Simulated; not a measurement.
# PbO2: how the settings move a single-point run

How sensitive is a single-point run of PbO2 to its settings? A reference run comes first, then six runs with altered input. The cell is built on a prototype (fluorite) and needn't be the phase found in nature.

Method: reference: DFT, PBE, plane waves, PAW.

5 further runs of the same task are left out: 5 that didn't finish.

## (1) The system as given

It takes space group Fm-3m (No. 225, cubic). The conventional cell has a = 5.316 Å, b = 5.316 Å, c = 5.316 Å, α = 90.00°, β = 90.00°, γ = 90.00°. Pb (site symmetry m-3m) is surrounded by 8 O at 2.30 Å. O (site symmetry -43m) is surrounded by 4 Pb at 2.30 Å.

Structure file:

```
CELL_PARAMETERS angstrom
0.00000 2.65817 2.65817
2.65817 0.00000 2.65817
2.65817 2.65817 0.00000
ATOMIC_POSITIONS crystal
Pb 0.00000 0.00000 0.00000
O 0.25000 0.25000 0.25000
O 0.75000 0.75000 0.75000
```

## (2) The reference run

input.yaml

```yaml
crystal:
  lattice:
    - [0.0, 2.6581699301, 2.6581699301]
    - [2.6581699301, 0.0, 2.6581699301]
    - [2.6581699301, 2.6581699301, 0.0]
  atoms:
    - { symbol: Pb, position: [0.0, 0.0, 0.0] }
    - { symbol: O, position: [0.25, 0.25, 0.25] }
    - { symbol: O, position: [0.75, 0.75, 0.75] }
kpoints:
  mp_grid: { grid: [6, 6, 6] }
hamiltonian:
  xc: pbe
scf:
  occupations: { method: fermi_dirac, width: 0.02 }
  n_extra_bands: 4
output:
  forces: true
  stress: true
  eigenvalues: true
```

On the command line:

```bash
> dft run input.yaml --threads 4 --pin off --max-ram 3686MiB --backend cpu --events-out ev --progress --plain --runs-dir out
```

The program printed, shortened:

```text
Warning: RAYON_NUM_THREADS=4 ignored (pool sized by the plan → 4); use --threads N
scf.n_extra_bands = 4 over 13 filled bands (N_el = 26.0): the run solves 17 bands
[...]
Pseudopotentials: kind: paw
Pseudopotential: Pb, paw, valence charge 14, recommended cutoff 420 eV (normal), Pb.paw
Pseudopotential: O, paw, valence charge 6, recommended cutoff 420 eV (normal), O.paw
Functional definition: PBE
[...]
Crystal: 3 atoms, lattice volume = 37.565 Å³
Basis set: ecut = 420 eV, 725 PW (Γ), exchange–correlation on 54×54×54 points (8 copies of the dense FFT grid, shifted against one another)
Bands: 17, of which v1, the nominal top of the filled ones, is band 13 counted from 1 (12 counted from 0)
Symmetry: 48 space group operations
Space group: Fm-3m (ITA 225), of the structure as read, at distance tolerance 3.3e-5 Å
k-points: 16 of 216
[...]
SCF iter   1: F=—  HF=-13038.357055 eV  |F-HF|=—  |Δ(HF+E_count)|=         —  Δρ=2.89e-3  dr2=3.61e-3  ethr=1.77e-3  ⟨swp⟩=6.2  Hψ=1451  notcnv=0
[...]
SCF iter   6: F=-13038.355790 eV  HF=-13038.355790 eV  |F-HF|=6.77e-10  |Δ(HF+E_count)|=   1.43e-7  Δρ=2.66e-6  dr2=1.19e-9  ethr=2.38e-10  ⟨swp⟩=4.1  Hψ=1373  notcnv=0
[...]
SCF converged after 6 iterations
Free energy (F): -13038.355790 eV
[...]
E sigma→0 (E₀):  -13038.355470 eV
Entropy (-TS):   -0.000638 eV (-0.213 meV/atom)
Fermi energy:    10.519996 eV
[...]
--- Forces (eV/Å), atoms counted from 1 ---
  atom   1  Pb    -0.00000000     0.00000000    -0.00000000
  atom   2  O     -0.00000000    -0.00000000    -0.00000000
  atom   3  O      0.00000000     0.00000000    -0.00000000
[...]
--- Stress (GPa, compression-positive) ---
        7.457068       0.000000       0.000000
        0.000000       7.457068      -0.000000
        0.000000      -0.000000       7.457068
  P = ⅓ Tr σ = 7.4571 GPa (74.571 kbar)
--- Band table (eV; the first three rows and the last of 16) ---
  k-point 0: bands = ["-8.4219", "-5.3004", "-5.2828", "-5.2828", "-5.2828", "-4.9940", "-4.9940", "8.1398", "8.4348", "8.4348", "8.4348", "9.1831", "9.1831", "9.1831", "17.6255", "17.6255", "17.6255"]
[...]
```

Wall time 1.1 s (4 threads of an x86-64 CPU, shared host); peak memory 0.32 GiB.

## (3) Changed: mixing.beta 0.05

input.yaml, as its differences from that of step 2:

```diff
@@ -16,2 +16,4 @@
   n_extra_bands: 4
+  mixing: { beta: 0.05 }
+  max_iter: 87
 output:
```

On the command line:

```bash
> dft run input.yaml --threads 4 --pin off --max-ram 3686MiB --backend cpu --events-out ev --progress --plain --runs-dir out
```

The program printed, shortened:

```text
Warning: RAYON_NUM_THREADS=4 ignored (pool sized by the plan → 4); use --threads N
scf.n_extra_bands = 4 over 13 filled bands (N_el = 26.0): the run solves 17 bands
[...]
Pseudopotentials: kind: paw
Pseudopotential: Pb, paw, valence charge 14, recommended cutoff 420 eV (normal), Pb.paw
Pseudopotential: O, paw, valence charge 6, recommended cutoff 420 eV (normal), O.paw
Functional definition: PBE
[...]
Crystal: 3 atoms, lattice volume = 37.565 Å³
Basis set: ecut = 420 eV, 725 PW (Γ), exchange–correlation on 54×54×54 points (8 copies of the dense FFT grid, shifted against one another)
Bands: 17, of which v1, the nominal top of the filled ones, is band 13 counted from 1 (12 counted from 0)
Symmetry: 48 space group operations
Space group: Fm-3m (ITA 225), of the structure as read, at distance tolerance 3.3e-5 Å
k-points: 16 of 216
[...]
SCF iter   8: F=-13038.355790 eV  HF=-13038.355790 eV  |F-HF|=7.71e-10  |Δ(HF+E_count)|=   4.70e-8  Δρ=4.11e-6  dr2=3.54e-9  ethr=3.85e-10  ⟨swp⟩=5.9  Hψ=1200  notcnv=0
[...]
SCF converged after 8 iterations
Free energy (F): -13038.355790 eV
[...]
E sigma→0 (E₀):  -13038.355470 eV
Entropy (-TS):   -0.000638 eV (-0.213 meV/atom)
Fermi energy:    10.520027 eV
[...]
--- Forces (eV/Å), atoms counted from 1 ---
  atom   1  Pb    -0.00000000     0.00000000    -0.00000000
  atom   2  O      0.00000000    -0.00000000     0.00000000
  atom   3  O     -0.00000000    -0.00000000    -0.00000000
[...]
--- Stress (GPa, compression-positive) ---
        7.457251      -0.000000       0.000000
       -0.000000       7.457251       0.000000
        0.000000      -0.000000       7.457251
  P = ⅓ Tr σ = 7.4573 GPa (74.573 kbar)
--- Band table (eV; the first three rows and the last of 16) ---
  k-point 0: bands = ["-8.4219", "-5.3004", "-5.2828", "-5.2828", "-5.2828", "-4.9940", "-4.9940", "8.1399", "8.4348", "8.4348", "8.4348", "9.1832", "9.1832", "9.1832", "17.6255", "17.6255", "17.6255"]
[...]
```

It took 1.2 s on 4 threads of an x86-64 CPU, shared host; peak memory 0.32 GiB.

With the changed mixing the energy agrees within 0.5 meV/atom. Cost: 8 SCF cycles against 6.

## (4) Changing settings: ecutwfc 350

input.yaml, as its differences from that of step 2:

```diff
@@ -20 +20,3 @@
   eigenvalues: true
+basis:
+  ecutwfc: 350
```

On the command line:

```bash
> dft run input.yaml --threads 4 --pin off --max-ram 3686MiB --backend cpu --events-out ev --progress --plain --runs-dir out
```

The program printed, shortened:

```text
Warning: basis.ecutwfc = 350 eV is below the records' recommended 420 eV, and the density's cutoff is lower with it unless basis.ecutrho_ratio is high enough to keep the records' density cutoff: compare with a run at a higher cutoff
Warning: RAYON_NUM_THREADS=4 ignored (pool sized by the plan → 4); use --threads N
scf.n_extra_bands = 4 over 13 filled bands (N_el = 26.0): the run solves 17 bands
[...]
Pseudopotentials: kind: paw
Pseudopotential: Pb, paw, valence charge 14, recommended cutoff 420 eV (normal), Pb.paw
Pseudopotential: O, paw, valence charge 6, recommended cutoff 420 eV (normal), O.paw
Functional definition: PBE
[...]
Crystal: 3 atoms, lattice volume = 37.565 Å³
Basis set: ecut = 350 eV, 537 PW (Γ), exchange–correlation on 48×48×48 points (8 copies of the dense FFT grid, shifted against one another)
Bands: 17, of which v1, the nominal top of the filled ones, is band 13 counted from 1 (12 counted from 0)
Symmetry: 48 space group operations
[...]
k-points: 16 of 216
[...]
SCF iter   1: F=—  HF=-13038.178125 eV  |F-HF|=—  |Δ(HF+E_count)|=         —  Δρ=5.65e-3  dr2=3.63e-3  ethr=1.77e-3  ⟨swp⟩=6.4  Hψ=1410  notcnv=0
[...]
SCF iter   6: F=-13038.178229 eV  HF=-13038.178229 eV  |F-HF|=2.82e-8  |Δ(HF+E_count)|=   5.45e-7  Δρ=9.11e-6  dr2=3.25e-8  ethr=3.85e-10  ⟨swp⟩=7.1  Hψ=1401  notcnv=0
[...]
SCF converged after 6 iterations
Free energy (F): -13038.178229 eV
[...]
E sigma→0 (E₀):  -13038.177910 eV
Entropy (-TS):   -0.000638 eV (-0.213 meV/atom)
Fermi energy:    10.521697 eV
[...]
--- Forces (eV/Å), atoms counted from 1 ---
  atom   1  Pb    -0.00000000     0.00000000     0.00000000
  atom   2  O     -0.00000000    -0.00000000    -0.00000000
  atom   3  O     -0.00000000    -0.00000000     0.00000000
[...]
--- Stress (GPa, compression-positive) ---
        7.427502      -0.000000       0.000000
        0.000000       7.427502       0.000000
       -0.000000      -0.000000       7.427502
  P = ⅓ Tr σ = 7.4275 GPa (74.275 kbar)
--- Band table (eV; the first three rows and the last of 16) ---
  k-point 0: bands = ["-8.4368", "-5.3234", "-5.2836", "-5.2836", "-5.2836", "-4.9947", "-4.9947", "8.1273", "8.4326", "8.4326", "8.4326", "9.1894", "9.1894", "9.1894", "17.6264", "17.6264", "17.6264"]
[...]
```

Run time: 0.93 s. Hardware: 4 threads of an x86-64 CPU, shared host; peak memory 0.31 GiB.

Changing the cutoff moves the energy by +59.2 meV/atom. The lower cutoff gives the higher energy: the smaller basis describes the state less well. The log warns that the cutoff is under what these potentials recommend, so the shift is basis error.

## (5) Variant: occupations.method cold, occupations.width 0.05

input.yaml, as its differences from that of step 2:

```diff
@@ -14,3 +14,3 @@
 scf:
-  occupations: { method: fermi_dirac, width: 0.02 }
+  occupations: { method: cold, width: 0.05 }
   n_extra_bands: 4
```

On the command line:

```bash
> dft run input.yaml --threads 4 --pin off --max-ram 3686MiB --backend cpu --events-out ev --progress --plain --runs-dir out
```

The program printed, shortened:

```text
Warning: RAYON_NUM_THREADS=4 ignored (pool sized by the plan → 4); use --threads N
scf.n_extra_bands = 4 over 13 filled bands (N_el = 26.0): the run solves 17 bands
[...]
Pseudopotentials: kind: paw
Pseudopotential: Pb, paw, valence charge 14, recommended cutoff 420 eV (normal), Pb.paw
Pseudopotential: O, paw, valence charge 6, recommended cutoff 420 eV (normal), O.paw
Functional definition: PBE
[...]
Crystal: 3 atoms, lattice volume = 37.565 Å³
Basis set: ecut = 420 eV, 725 PW (Γ), exchange–correlation on 54×54×54 points (8 copies of the dense FFT grid, shifted against one another)
Bands: 17, of which v1, the nominal top of the filled ones, is band 13 counted from 1 (12 counted from 0)
Symmetry: 48 space group operations
Space group: Fm-3m (ITA 225), of the structure as read, at distance tolerance 3.3e-5 Å
k-points: 16 of 216
[...]
Stability not checked: this state was not tested for a lower state beside it, because cold or Methfessel-Paxton smearing, or corrected tetrahedra, fill the levels in a way that the test cannot read (fill_not_monotonic; see scf.lower_state_search)
Free energy (F): -13038.355081 eV
[...]
E sigma→0 (E₀):  -13038.355105 eV
Entropy (-TS):   0.000073 eV (0.024 meV/atom)
Fermi energy:    10.509150 eV
[...]
--- Forces (eV/Å), atoms counted from 1 ---
  atom   1  Pb     0.00000000    -0.00000000     0.00000000
  atom   2  O     -0.00000000     0.00000000    -0.00000000
  atom   3  O      0.00000000    -0.00000000    -0.00000000
[...]
--- Stress (GPa, compression-positive) ---
        7.458172       0.000000      -0.000000
       -0.000000       7.458172      -0.000000
        0.000000      -0.000000       7.458172
  P = ⅓ Tr σ = 7.4582 GPa (74.582 kbar)
--- Band table (eV; the first three rows and the last of 16) ---
  k-point 0: bands = ["-8.4218", "-5.3003", "-5.2830", "-5.2830", "-5.2830", "-4.9942", "-4.9942", "8.1398", "8.4349", "8.4349", "8.4349", "9.1833", "9.1833", "9.1833", "17.6254", "17.6254", "17.6254"]
[...]
```

It took 1.1 s on 4 threads of an x86-64 CPU, shared host; peak memory 0.33 GiB.

Changing the smearing leaves the energy as it was (+0.1 meV/atom). Cost: 5 SCF cycles against 6.

## (6) A further run, with the input changed

input.yaml, as its differences from that of step 2:

```diff
@@ -16,2 +16,4 @@
   n_extra_bands: 4
+  mixing: { beta: 1.0 }
+  max_iter: 61
 output:
```

On the command line:

```bash
> dft run input.yaml --threads 4 --pin off --max-ram 3686MiB --backend cpu --events-out ev --progress --plain --runs-dir out
```

The program printed, shortened:

```text
Warning: RAYON_NUM_THREADS=4 ignored (pool sized by the plan → 4); use --threads N
scf.n_extra_bands = 4 over 13 filled bands (N_el = 26.0): the run solves 17 bands
[...]
Pseudopotentials: kind: paw
Pseudopotential: Pb, paw, valence charge 14, recommended cutoff 420 eV (normal), Pb.paw
Pseudopotential: O, paw, valence charge 6, recommended cutoff 420 eV (normal), O.paw
Functional definition: PBE
[...]
Crystal: 3 atoms, lattice volume = 37.565 Å³
Basis set: ecut = 420 eV, 725 PW (Γ), exchange–correlation on 54×54×54 points (8 copies of the dense FFT grid, shifted against one another)
Bands: 17, of which v1, the nominal top of the filled ones, is band 13 counted from 1 (12 counted from 0)
Symmetry: 48 space group operations
Space group: Fm-3m (ITA 225), of the structure as read, at distance tolerance 3.3e-5 Å
k-points: 16 of 216
[...]
SCF iter   6: F=-13038.355790 eV  HF=-13038.355790 eV  |F-HF|=1.13e-9  |Δ(HF+E_count)|=   3.38e-8  Δρ=2.66e-6  dr2=1.71e-9  ethr=1.06e-10  ⟨swp⟩=4.0  Hψ=1245  notcnv=0
[...]
SCF converged after 6 iterations
Free energy (F): -13038.355790 eV
[...]
E sigma→0 (E₀):  -13038.355470 eV
Entropy (-TS):   -0.000638 eV (-0.213 meV/atom)
Fermi energy:    10.520013 eV
[...]
--- Forces (eV/Å), atoms counted from 1 ---
  atom   1  Pb    -0.00000000     0.00000000     0.00000000
  atom   2  O      0.00000000    -0.00000000     0.00000000
  atom   3  O      0.00000000     0.00000000    -0.00000000
[...]
--- Stress (GPa, compression-positive) ---
        7.457125      -0.000000       0.000000
       -0.000000       7.457125      -0.000000
        0.000000       0.000000       7.457125
  P = ⅓ Tr σ = 7.4571 GPa (74.571 kbar)
--- Band table (eV; the first three rows and the last of 16) ---
  k-point 0: bands = ["-8.4219", "-5.3004", "-5.2828", "-5.2828", "-5.2828", "-4.9940", "-4.9940", "8.1398", "8.4348", "8.4348", "8.4348", "9.1831", "9.1831", "9.1831", "17.6255", "17.6255", "17.6255"]
[...]
```

Wall time 1.2 s (4 threads of an x86-64 CPU, shared host); peak memory 0.32 GiB.

## (7) Checking the result

The run converged and reported no error. Convergence says nothing about whether the input makes sense.

Look at the input: scf.mixing.beta is 1.0. The risk: mixing too aggressive. Here it converged all the same; such a setting changes the road, not the converged state.

To undo it: delete scf.mixing.beta (the default then holds).

Energy and cycle count are those of the reference, so the change (mixing) left the result and the number of cycles as they were.

## (8) Changing settings: eigensolver.kind dense

input.yaml, as its differences from that of step 2:

```diff
@@ -16,2 +16,3 @@
   n_extra_bands: 4
+  eigensolver: { kind: dense }
 output:
```

On the command line:

```bash
> dft run input.yaml --threads 4 --pin off --max-ram 3686MiB --backend cpu --events-out ev --progress --plain --runs-dir out
```

The program printed, shortened:

```text
Warning: RAYON_NUM_THREADS=4 ignored (pool sized by the plan → 4); use --threads N
scf.n_extra_bands = 4 over 13 filled bands (N_el = 26.0): the run solves 17 bands
[...]
Pseudopotentials: kind: paw
Pseudopotential: Pb, paw, valence charge 14, recommended cutoff 420 eV (normal), Pb.paw
Pseudopotential: O, paw, valence charge 6, recommended cutoff 420 eV (normal), O.paw
Functional definition: PBE
[...]
Crystal: 3 atoms, lattice volume = 37.565 Å³
Basis set: ecut = 420 eV, 725 PW (Γ), exchange–correlation on 54×54×54 points (8 copies of the dense FFT grid, shifted against one another)
Bands: 17, of which v1, the nominal top of the filled ones, is band 13 counted from 1 (12 counted from 0)
Symmetry: 48 space group operations
Space group: Fm-3m (ITA 225), of the structure as read, at distance tolerance 3.3e-5 Å
k-points: 16 of 216
[...]
Eigensolver: Dense (16 Hₖ)
[...]
SCF iter   1: F=—  HF=-13038.356749 eV  |F-HF|=—  |Δ(HF+E_count)|=         —  Δρ=2.99e-3  dr2=3.90e-3  ethr=1.00e-1
[...]
SCF iter   6: F=-13038.355790 eV  HF=-13038.355790 eV  |F-HF|=5.57e-10  |Δ(HF+E_count)|=   5.81e-8  Δρ=1.05e-6  dr2=1.79e-10  ethr=9.80e-11
[...]
SCF converged after 6 iterations
Free energy (F): -13038.355790 eV
[...]
E sigma→0 (E₀):  -13038.355470 eV
Entropy (-TS):   -0.000638 eV (-0.213 meV/atom)
Fermi energy:    10.519975 eV
[...]
--- Forces (eV/Å), atoms counted from 1 ---
  atom   1  Pb    -0.00000000     0.00000000    -0.00000000
  atom   2  O      0.00000000     0.00000000    -0.00000000
  atom   3  O      0.00000000     0.00000000     0.00000000
[...]
--- Stress (GPa, compression-positive) ---
        7.456907      -0.000000      -0.000000
        0.000000       7.456907       0.000000
        0.000000      -0.000000       7.456907
  P = ⅓ Tr σ = 7.4569 GPa (74.569 kbar)
--- Band table (eV; the first three rows and the last of 16) ---
  k-point 0: bands = ["-8.4219", "-5.3004", "-5.2828", "-5.2828", "-5.2828", "-4.9940", "-4.9940", "8.1398", "8.4348", "8.4348", "8.4348", "9.1831", "9.1831", "9.1831", "17.6255", "17.6255", "17.6255"]
[...]
```

Wall time 16 s (4 threads of an x86-64 CPU, shared host); peak memory 0.58 GiB.

Energy and cycle count are those of the reference, so the change (solver) left the result and the number of cycles as they were. Cost: 16 s against 1.1 s.

## (9) Changing settings: dispersion d3bj

input.yaml, as its differences from that of step 2:

```diff
@@ -13,2 +13,3 @@
   xc: pbe
+  dispersion: d3bj
 scf:
```

On the command line:

```bash
> dft run input.yaml --threads 4 --pin off --max-ram 3686MiB --backend cpu --events-out ev --progress --plain --runs-dir out
```

The program printed, shortened:

```text
Warning: RAYON_NUM_THREADS=4 ignored (pool sized by the plan → 4); use --threads N
scf.n_extra_bands = 4 over 13 filled bands (N_el = 26.0): the run solves 17 bands
[...]
Pseudopotentials: kind: paw
Pseudopotential: Pb, paw, valence charge 14, recommended cutoff 420 eV (normal), Pb.paw
Pseudopotential: O, paw, valence charge 6, recommended cutoff 420 eV (normal), O.paw
Functional definition: PBE
[...]
Crystal: 3 atoms, lattice volume = 37.565 Å³
Basis set: ecut = 420 eV, 725 PW (Γ), exchange–correlation on 54×54×54 points (8 copies of the dense FFT grid, shifted against one another)
Bands: 17, of which v1, the nominal top of the filled ones, is band 13 counted from 1 (12 counted from 0)
Symmetry: 48 space group operations
Space group: Fm-3m (ITA 225), of the structure as read, at distance tolerance 3.3e-5 Å
k-points: 16 of 216
[...]
SCF iter   6: F=-13039.073699 eV  HF=-13039.073699 eV  |F-HF|=6.78e-10  |Δ(HF+E_count)|=   1.43e-7  Δρ=2.66e-6  dr2=1.19e-9  ethr=2.38e-10  ⟨swp⟩=4.1  Hψ=1373  notcnv=0
[...]
SCF converged after 6 iterations
Free energy (F): -13039.073699 eV
[...]
E sigma→0 (E₀):  -13039.073380 eV
Entropy (-TS):   -0.000638 eV (-0.213 meV/atom)
Fermi energy:    10.519996 eV
[...]
--- Forces (eV/Å), atoms counted from 1 ---
  atom   1  Pb    -0.00000000    -0.00000000    -0.00000000
  atom   2  O     -0.00000000    -0.00000000    -0.00000000
  atom   3  O      0.00000000     0.00000000    -0.00000000
[...]
--- Stress (GPa, compression-positive) ---
        4.300646       0.000000      -0.000000
        0.000000       4.300646      -0.000000
        0.000000       0.000000       4.300646
  P = ⅓ Tr σ = 4.3006 GPa (43.006 kbar)
--- Band table (eV; the first three rows and the last of 16) ---
  k-point 0: bands = ["-8.4219", "-5.3004", "-5.2828", "-5.2828", "-5.2828", "-4.9940", "-4.9940", "8.1398", "8.4348", "8.4348", "8.4348", "9.1831", "9.1831", "9.1831", "17.6255", "17.6255", "17.6255"]
[...]
```

Wall time 1.1 s (4 threads of an x86-64 CPU, shared host); peak memory 0.32 GiB.

The energy moves by -239.3 meV/atom, nearly all of it the dispersion term itself (-239.3 meV/atom); that offset belongs to the model and is no gain or loss of stability; the pressure goes from 7.5 to 4.3 GPa.

## (10) Side by side

```csv
run,ending,energy change,pressure (GPa),gap (eV),force (eV/Å),cycles,time
reference,converged,0,7.5,0.00,0.00,6,1.1 s
1: mixing.beta 0.05,converged,0.0 meV/atom,7.5,0.00,0.00,8,1.2 s
2: ecutwfc 350,converged,+59.2 meV/atom,7.4,0.00,0.00,6,0.93 s
"3: occupations.method cold, occupations.width 0.05",converged,+0.1 meV/atom (σ→0),7.5,0.00,0.00,5,1.1 s
4: mixing.beta 1.0,converged,0.0 meV/atom,7.5,0.00,0.00,6,1.2 s
5: eigensolver.kind dense,converged,0.0 meV/atom,7.5,0.00,0.00,6,16 s
6: dispersion d3bj,converged,-239.3 meV/atom (offset of the dispersion model),4.3,0.00,0.00,6,1.1 s
```

Residual by cycle in the longest SCF loop of each run; runs are numbered as in the table. The quantity is the density residual dr2, in eV.

```csv
cycle,reference,run 1,run 2,run 3,run 4,run 5,run 6
1,0.00361,0.00361,0.00363,0.00342,0.00361,0.0039,0.00361
2,8.8e-4,0.00297,4.5e-4,0.00204,0.0117,0.00114,8.8e-4
3,6.1e-5,9.5e-4,9.8e-5,1.5e-5,6.1e-4,5.8e-5,6.1e-5
4,1.0e-5,5.5e-5,9.0e-5,4.4e-6,2.8e-6,8.6e-6,1.0e-5
5,6.2e-8,5.5e-6,3.5e-7,7.9e-8,2.8e-8,2.6e-8,6.2e-8
6,1.2e-9,1.5e-6,3.2e-8,-,1.7e-9,1.8e-10,1.2e-9
7,-,1.5e-7,-,-,-,-,-
8,-,3.5e-9,-,-,-,-,-
```

**Reading.** Semilocal functionals close small gaps, so the missing gap need not be the real solid's. Run 2 ran under the cutoff that the potentials recommend, as the log warns, so basis error is mixed into its values. Of the variants the dearest is «eigensolver.kind dense» (16 s), the cheapest «ecutwfc 350» (0.93 s), on a shared host.
